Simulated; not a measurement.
What does this script print? It uses the program's Python interface.

`c2h4clfsi.py`
```python
"""Geometry optimisation of C2H4ClFSi."""

import dft
import numpy as np


def main() -> None:
    geometry_ang = [
        ("F", (-1.5126, -1.4416, 0.1891)),
        ("C", (-1.4314, -0.0858, 0.4599)),
        ("Cl", (-2.8061, 0.7621, 1.1162)),
        ("C", (-0.2009, 0.5591, 0.2228)),
        ("Si", (1.2185, -0.2277, -0.4915)),
        ("H", (-0.1709, 1.6178, 0.4533)),
        ("H", (2.3126, 0.8042, -0.578)),
        ("H", (1.7372, -1.2967, 0.3982)),
        ("H", (0.9421, -0.7376, -1.7871)),
    ]
    c2h4clfsi = dft.Crystal.molecule()
    for symbol, xyz in geometry_ang:
        c2h4clfsi = c2h4clfsi.atom(symbol, xyz)

    model = (
        c2h4clfsi.calculation()
        .basis(gaussian="def2-SVP")
        .functional("CAM-B3LYP")
    )
    symbols = [site.symbol for site in c2h4clfsi.cartesian_sites]
    start = np.array([site.position_ang for site in c2h4clfsi.cartesian_sites], dtype=float)
    def progress(event):
        if event["event"] == "relax_step":
            row = event["data"]
            print(f"step {row['step']:3d}  E = {row['lagrangian_ev']:.6f} eV  max force {row['allowed_force_max_ev_ang']:.4f} eV/A")


    data = model.relax(force_tolerance=0.02).session().plan().execute(on_event=progress).report
    end = np.array(data["positions_ang"])

    print(f"E = {data['free_energy_ev']:.6f} eV = {data['free_energy_ev'] / 27.211386246:.7f} Ha")
    print("converged:", data["converged"], " doubts:", data["published_state_doubts"] or "none")

    print("bond        before    after (A)")
    for i, j in [(0, 1), (1, 2), (1, 3), (3, 4), (3, 5), (4, 6), (4, 7), (4, 8)]:
        d0, d1 = (np.linalg.norm(xyz[i] - xyz[j]) for xyz in (start, end))
        print(f"{symbols[i]}{i}-{symbols[j]}{j}".ljust(10), f"{d0:8.4f} {d1:8.4f}")
    with open("c2h4clfsi_opt.xyz", "w") as handle:
        handle.write(f"{len(symbols)}\nrelaxed C2H4ClFSi\n")
        handle.writelines(f"{s:2s} {x:11.6f} {y:11.6f} {z:11.6f}\n" for s, (x, y, z) in zip(symbols, end))


if __name__ == "__main__":
    main()
```

```console
$ python c2h4clfsi.py
step   1  E = -25243.302786 eV  max force 5.2412 eV/A
step   2  E = -25243.769062 eV  max force 1.7054 eV/A
step   3  E = -25243.727878 eV  max force 1.6404 eV/A
step   4  E = -25243.848737 eV  max force 0.3499 eV/A
step   5  E = -25243.852848 eV  max force 0.0940 eV/A
step   6  E = -25243.853609 eV  max force 0.0077 eV/A
E = -25243.853730 eV = -927.6945137 Ha
converged: True  doubts: none
bond        before    after (A)
F0-C1        1.3850   1.3262
C1-Cl2       1.7434   1.7202
C1-C3        1.4093   1.3270
C3-Si4       1.7731   1.8739
C3-H5        1.0839   1.0915
Si4-H6       1.5064   1.4870
Si4-H7       1.4844   1.4879
Si4-H8       1.4195   1.4878
```

It writes `c2h4clfsi_opt.xyz`:
```text
9
relaxed C2H4ClFSi
F    -1.529008   -1.324747    0.186783
C    -1.383323   -0.035407    0.460913
Cl   -2.826813    0.634412    1.114239
C    -0.244671    0.608962    0.239309
Si    1.263628   -0.236642   -0.482911
H    -0.226327    1.668894    0.499158
H     2.340064    0.780447   -0.617476
H     1.735024   -1.333409    0.405252
H     0.959926   -0.808708   -1.822365
```

Caveats:
- Total energies depend on the basis set; only differences at equal settings carry meaning.
- The end point is the stationary point reached from this start; no frequency run checks that it is a minimum, and the basis set is modest.
- It ran for 22 s on 1 thread of Intel(R) Xeon(R) 6975P-C (Granite Rapids), on a shared host, peak memory 0.32 GiB.

(Lines on the test bed's own set-up are left out of the output.)
